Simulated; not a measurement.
# AcCl2 (CdI2 type): response to moved atoms and strain

How does AcCl2 (CdI2 type) push back when it is distorted? Each run changes the relaxed cell in one way. The start comes from a prototype table, not from a measured structure.

Program: an electronic-structure code. Level of theory: DFT PBEsol, scalar-relativistic, plane waves, PAW. These are calculated values, not measurements.

5 further runs of the same task are left out: 5 set aside as unsound or not needed.

## 1. The structure to begin with

It takes space group P-3m1 (No. 164, trigonal). Conventional cell: a = 4.030 Å, b = 4.030 Å, c = 8.946 Å, α = 90.00°, β = 90.00°, γ = 120.00°. Ac (site symmetry -3m) is surrounded by 6 Cl at 2.96 Å. Cl (site symmetry 3m) is surrounded by 3 Ac at 2.96 Å.

Coordinates:

```
CELL_PARAMETERS angstrom
4.03046 0.00000 0.00000
-2.01523 3.49048 0.00000
0.00000 0.00000 8.94609
ATOMIC_POSITIONS crystal
Ac 0.00000 0.00000 0.00000
Cl 0.33333 0.66667 0.20482
Cl 0.66667 0.33333 0.79518
```

This cell comes from an earlier session at PBEsol: 41.952 Å³/atom at 0.00 GPa, on a 10×10×4 mesh.

The changes: atom 2 (Cl) moved 0.05 Å along z; strain e6 = -0.02, atoms carried along.

## 2. Atom 2 (Cl) moved 0.05 Å along z

The input, input.yaml:

```yaml
crystal:
  lattice:
    - [4.0304629763, 1.0e-10, 0.0]
    - [-2.0152314882, 3.4904833265, 0.0]
    - [0.0, 0.0, 8.9460866784]
  atoms:
    - { symbol: Ac, position: [0.0, 0.0, 0.0] }
    - { symbol: Cl, position: [0.3333333333, 0.6666666667, 0.2104082574] }
    - { symbol: Cl, position: [0.6666666667, 0.3333333333, 0.7951807785] }
basis:
  ecutwfc: 600
  ecutrho_ratio: 5
kpoints:
  mp_grid: { grid: [10, 10, 4] }
hamiltonian:
  xc: pbesol
scf:
  occupations: { method: gaussian, width: 0.05 }
output:
  forces: true
  stress: true
  eigenvalues: true
  write_density: true
  write_potential: true
  elf: true
  volumetric_format: npy
```

On the command line:

```console
> dft run input.yaml --threads 4 --pin off --max-ram 4096MiB --backend cpu --events-out ev --progress --plain --runs-dir out
```

Output, cut to the lines that bear on the results:

```text
Warning: RAYON_NUM_THREADS=4 ignored (pool sized by the plan → 4); use --threads N
[...]
Pseudopotentials: kind: paw
Pseudopotential: Ac, paw, valence charge 21, recommended cutoff 590 eV (normal), Ac.paw
Pseudopotential: Cl, paw, valence charge 7, recommended cutoff 420 eV (normal), Cl.paw
Functional definition: PBEsol
[...]
Crystal: 3 atoms, lattice volume = 125.856 Å³
Basis set: ecut = 600 eV, 4127 PW (Γ), exchange–correlation on 80×80×160 points (8 copies of the dense FFT grid, shifted against one another)
Bands: 22, of which v1, the nominal top of the filled ones, is band 18 counted from 1 (17 counted from 0)
Symmetry: 6 space group operations
Space group: P3m1 (ITA 156), of the structure as read, at distance tolerance 5.0e-5 Å
k-points: 50 of 400 (time reversal used)
[...]
SCF iter   1: F=—  HF=-17993.903461 eV  |F-HF|=—  |Δ(HF+E_count)|=         —  Δρ=9.43e-2  dr2=4.53e1  ethr=3.10e-3  ⟨swp⟩=16.0  Hψ=9686  notcnv=0
[...]
SCF iter  14: F=-17985.882967 eV  HF=-17985.882967 eV  |F-HF|=1.06e-9  |Δ(HF+E_count)|=   1.98e-8  Δρ=2.91e-6  dr2=1.20e-8  ethr=2.86e-10  ⟨swp⟩=19.0  Hψ=12149  notcnv=0
[...]
WARN: The input density's exchange-correlation potential varies sharply where the density is thin. Do not read a vacuum level from v_tot or v_xc, or from such a field of the output density. On a cell that repeats whose density bears no net charge and no dipole along the vacuum's axis use [...]
SCF converged after 14 iterations
Free energy (F): -17985.882967 eV
[...]
E sigma→0 (E₀):  -17985.879672 eV
Entropy (-TS):   -0.006590 eV (-2.197 meV/atom)
Fermi energy:    5.658930 eV
[...]
--- Forces (eV/Å), atoms counted from 1 ---
  atom   1  Ac    -0.00000000     0.00000000     0.26970667
  atom   2  Cl    -0.00000000    -0.00000000    -0.25635832
  atom   3  Cl     0.00000000     0.00000000    -0.01323899
[...]
--- Stress (GPa, compression-positive) ---
       -0.345741       0.000000       0.000000
       -0.000000      -0.345741      -0.000000
        0.000000      -0.000000      -0.609914
  P = ⅓ Tr σ = -0.4338 GPa (-4.338 kbar)
--- Band table (eV; the first three rows and the last of 50) ---
  k-point 0: bands = ["-69.6248", "-69.6248", "-69.6197", "-69.6102", "-69.6102", "-30.5497", "-12.3211", "-11.3961", "-9.9244", "-9.9244", "-9.1200", "-0.6019", "0.3736", "0.3736", "0.5546", "0.9473", "0.9473", "5.5948", "6.9847", "7.0628", "7.0628", "7.7850"]
[...]
```

Wall time 10 s (4 threads of an Arm CPU, shared host); peak memory 0.74 GiB.

Read off: volume 41.952 Å³/atom, pressure -0.43 GPa, metallic.

Forces on the atoms, as numbers:

```
atom  x (eV/Å)  y (eV/Å)  z (eV/Å)
 Ac1     0.000     0.000     0.270
 Cl2     0.000     0.000    -0.256
 Cl3     0.000     0.000    -0.013
```

Density in a lattice plane of the grid's cell (edges 4.03 and 8.95 Å, at 0.000 of the third edge), which holds Ac.

Ten even steps from ' ' (-0.01 e/Å³) to '@' (45.50 e/Å³):
```
....              ..
                    
                    
                    
                    
                    
                    
                    
                    
                    
                    
                    
                    
                    
                    
                    
                    
                    
....              ..
@@::              ::
```
Columns run along the first of these edges and rows up along the second, over one cell in 10 and 20 even steps from the bottom left corner. Atoms in the plane (fractional): Ac at (0.00, 0.00).

ELF in the same plane.

Ten even steps from '0' (0.00) to '9' (0.74):
```
2595111595
9961242169
5312686213
0015999510
0016898610
0014676410
0001343100
0000010000
0000000000
0000000000
0000000000
0000111000
0001343100
0014777410
0016999610
0015999510
5312686213
9961232169
2595111595
0187111781
```
Columns run along the first of these edges and rows up along the second, over one cell in 10 and 20 even steps from the bottom left corner. Atoms in the plane (fractional): Ac at (0.00, 0.00).

Both are smooth fields of the valence electrons: close to the nuclei they are not physical.

The highest ELF values outside the cores: 0.89 in the shell around Cl, 0.8 Å from Cl.

ELF in the plane through atom 1 (Ac) and two of its nearest Cl neighbours, 7.2 Å on a side, that atom in the middle and its first bond to the right.

Values, 10 rows by 13 columns:
```
0.64 0.58 0.62 0.60 0.14 0.80 0.86 0.88 0.80 0.36 0.02 0.00 0.00
0.67 0.03 0.08 0.65 0.19 0.84 0.49 0.72 0.84 0.40 0.02 0.00 0.00
0.43 0.64 0.64 0.36 0.12 0.56 0.78 0.79 0.53 0.04 0.01 0.07 0.06
0.43 0.49 0.31 0.14 0.10 0.30 0.39 0.28 0.06 0.13 0.63 0.75 0.68
0.87 0.70 0.84 0.46 0.34 0.62 0.11 0.63 0.35 0.53 0.86 0.72 0.88
0.88 0.68 0.86 0.51 0.36 0.63 0.11 0.62 0.33 0.50 0.83 0.67 0.87
0.70 0.77 0.64 0.13 0.06 0.28 0.40 0.31 0.10 0.15 0.35 0.52 0.44
0.07 0.08 0.01 0.05 0.54 0.78 0.76 0.52 0.11 0.36 0.63 0.63 0.43
0.00 0.00 0.02 0.43 0.85 0.70 0.55 0.84 0.18 0.65 0.08 0.03 0.67
0.00 0.00 0.03 0.40 0.81 0.88 0.86 0.80 0.14 0.60 0.62 0.58 0.64
```
Atoms in the plane (Å from the middle): Cl (-3.0, 0.0), Cl (0.2, 3.0), Ac (-2.7, 3.0), Cl (-0.3, -3.0), Cl (3.0, 0.0), Ac (0.0, 0.0), Ac (2.7, -3.0).

## 3. Strain e6 = -0.02, atoms carried along

The input, input.yaml:

```yaml
crystal:
  lattice:
    - [4.0304629763, -0.0403046297, 0.0]
    - [-2.0501363215, 3.5106356414, 0.0]
    - [0.0, 0.0, 8.9460866784]
  atoms:
    - { symbol: Ac, position: [0.0, 0.0, 0.0] }
    - { symbol: Cl, position: [0.3333333333, 0.6666666667, 0.2048192215] }
    - { symbol: Cl, position: [0.6666666667, 0.3333333333, 0.7951807785] }
basis:
  ecutwfc: 600
  ecutrho_ratio: 5
kpoints:
  mp_grid: { grid: [10, 10, 4] }
hamiltonian:
  xc: pbesol
scf:
  occupations: { method: gaussian, width: 0.05 }
output:
  forces: true
  stress: true
  eigenvalues: true
```

On the command line:

```console
> dft run input.yaml --threads 4 --pin off --max-ram 4096MiB --backend cpu --events-out ev --progress --plain --runs-dir out
```

Output, cut to the lines that bear on the results:

```text
Warning: RAYON_NUM_THREADS=4 ignored (pool sized by the plan → 4); use --threads N
[...]
[... 4 set-up lines as earlier in the session ...]
[...]
Crystal: 3 atoms, lattice volume = 125.843 Å³
Basis set: ecut = 600 eV, 4155 PW (Γ), exchange–correlation on 80×80×160 points (8 copies of the dense FFT grid, shifted against one another)
Bands: 22, of which v1, the nominal top of the filled ones, is band 18 counted from 1 (17 counted from 0)
Symmetry: 2 space group operations
Space group: P-1 (ITA 2), of the structure as read, at distance tolerance 5.0e-5 Å
k-points: 204 of 400
[...]
SCF iter   1: F=—  HF=-17993.753990 eV  |F-HF|=—  |Δ(HF+E_count)|=         —  Δρ=9.27e-2  dr2=4.32e1  ethr=3.10e-3  ⟨swp⟩=14.8  Hψ=38394  notcnv=0
[...]
SCF iter  11: F=-17985.887717 eV  HF=-17985.887717 eV  |F-HF|=8.07e-9  |Δ(HF+E_count)|=   7.74e-8  Δρ=5.33e-6  dr2=3.74e-8  ethr=2.86e-10  ⟨swp⟩=12.9  Hψ=36215  notcnv=0
[...]
SCF converged after 11 iterations
Free energy (F): -17985.887717 eV
[...]
E sigma→0 (E₀):  -17985.884741 eV
Entropy (-TS):   -0.005952 eV (-1.984 meV/atom)
Fermi energy:    5.706473 eV
[...]
--- Forces (eV/Å), atoms counted from 1 ---
  atom   1  Ac     0.00000000     0.00000000     0.00000000
  atom   2  Cl    -0.07705967     0.00042553     0.00152674
  atom   3  Cl     0.07705967    -0.00042553    -0.00152674
[...]
--- Stress (GPa, compression-positive) ---
        0.037891       0.236324      -0.359477
        0.236324       0.001092       0.001992
       -0.359477       0.001992      -0.015517
  P = ⅓ Tr σ = 0.0078 GPa (0.078 kbar)
--- Band table (eV; the first three rows and the last of 204) ---
[... band rows left out ...]
[...]
```

Run time: 18 s. Hardware: 4 threads of an Arm CPU, shared host; peak memory 1.2 GiB.

This gives: volume 41.948 Å³/atom, pressure 0.01 GPa, metallic.

Forces on the atoms, as numbers:

```
atom  x (eV/Å)  y (eV/Å)  z (eV/Å)
 Cl2    -0.077     0.000     0.002
 Cl3     0.077     0.000    -0.002
```

## 4. The distortions side by side

| change | change of free energy (meV/atom) | largest force (eV/Å) | largest change of stress (GPa) |
| --- | --- | --- | --- |
| atom 2 (Cl) moved 0.05 Å along z | 2.19 | 0.270 | 0.58 |
| strain e6 = -0.02, atoms carried along | 0.61 | 0.077 | 0.36 |

Moving atom 2 by 0.05 Å meets a restoring force of 0.254 eV/Å along the move, a force constant of about 5.1 eV/Å². The strain e6 = -0.02 changes that stress component by +0.24 GPa (compression positive), a ratio of 12 GPa; that is a secant over a finite strain with the atoms carried along, not the elastic constant. The largest change, -0.36 GPa, is in component xz. No change lowers the energy by more than 0.5 meV/atom; other distortions weren't tried. Spin–orbit coupling is left out, though the cell holds Ac; in elements this heavy it can shift levels and gaps by tenths of an eV. Spin polarisation wasn't allowed in this run. No dispersion term is included, so distances between weakly bound layers or units are the least certain numbers.
